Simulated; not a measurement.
Working through an active-space calculation of GeH₄OS, SMILES [OH][GeH2][SH]

Computed with an electronic-structure code through its Python package.

`geh4os.xyz`
```text
7

O    -1.61970   -0.75450   -0.02120
Ge   -0.10230    0.14440   -0.07690
S     1.46330   -1.18940    0.68300
H    -2.24460   -0.04280   -0.39270
H     0.23240    0.54490   -1.55340
H    -0.17860    1.43420    0.80620
H     2.51060   -0.20490    0.50940
```

The cells in order, each with its output:

```python
import dft as az

BASIS_SET = 'def2-SVP'

mol = az.Crystal.molecule_from_extxyz('geh4os.xyz')
```

```python
calc = (
    mol.calculation()
    .basis(gaussian=BASIS_SET)
    .correlation(active_electrons=2, active_orbitals=2)
)
for method in [None, 'sc_nevpt2']:
    report = (calc if method is None else calc.correlation(method)).run(threads=1, pin='off').report
    space = report['configurations']
    state = space['states'][0]
    print(method or 'casscf', f'total {report["free_energy_ev"] / 27.211386246:.6f} Ha, active-space state {state["energy"]["hartree"]:.6f} Ha, mean field {report["reference_energy_ev"] / 27.211386246:.6f} Ha')
    print('  determinants', state['n_determinants'], ' natural occupations', [round(n, 3) for n in space['natural_occupations']])
print('effectively unpaired electrons, sum of min(n, 2 - n):', round(sum(min(n, 2 - n) for n in space['natural_occupations']), 3))
```

    casscf total -2549.684995 Ha, active-space state -2549.684995 Ha, mean field -2549.662186 Ha
      determinants 4  natural occupations [1.975, 0.025]
    sc_nevpt2 total -2550.219734 Ha, active-space state -2549.684994 Ha, mean field -2549.662186 Ha
      determinants 4  natural occupations [1.975, 0.025]
    effectively unpaired electrons, sum of min(n, 2 - n): 0.05

Caveats:
- These settings explore the input space; basis and method may be short of convergence.
- The geometry is a force-field or estimated start, not a minimum of this method, and the basis set is short of its limit. The active space starts as a window about the frontier orbitals and is then optimised, not chosen by chemistry.
- Finished in 18 s on 1 thread of Arm Neoverse V2 (shared host), peak memory 0.27 GiB.
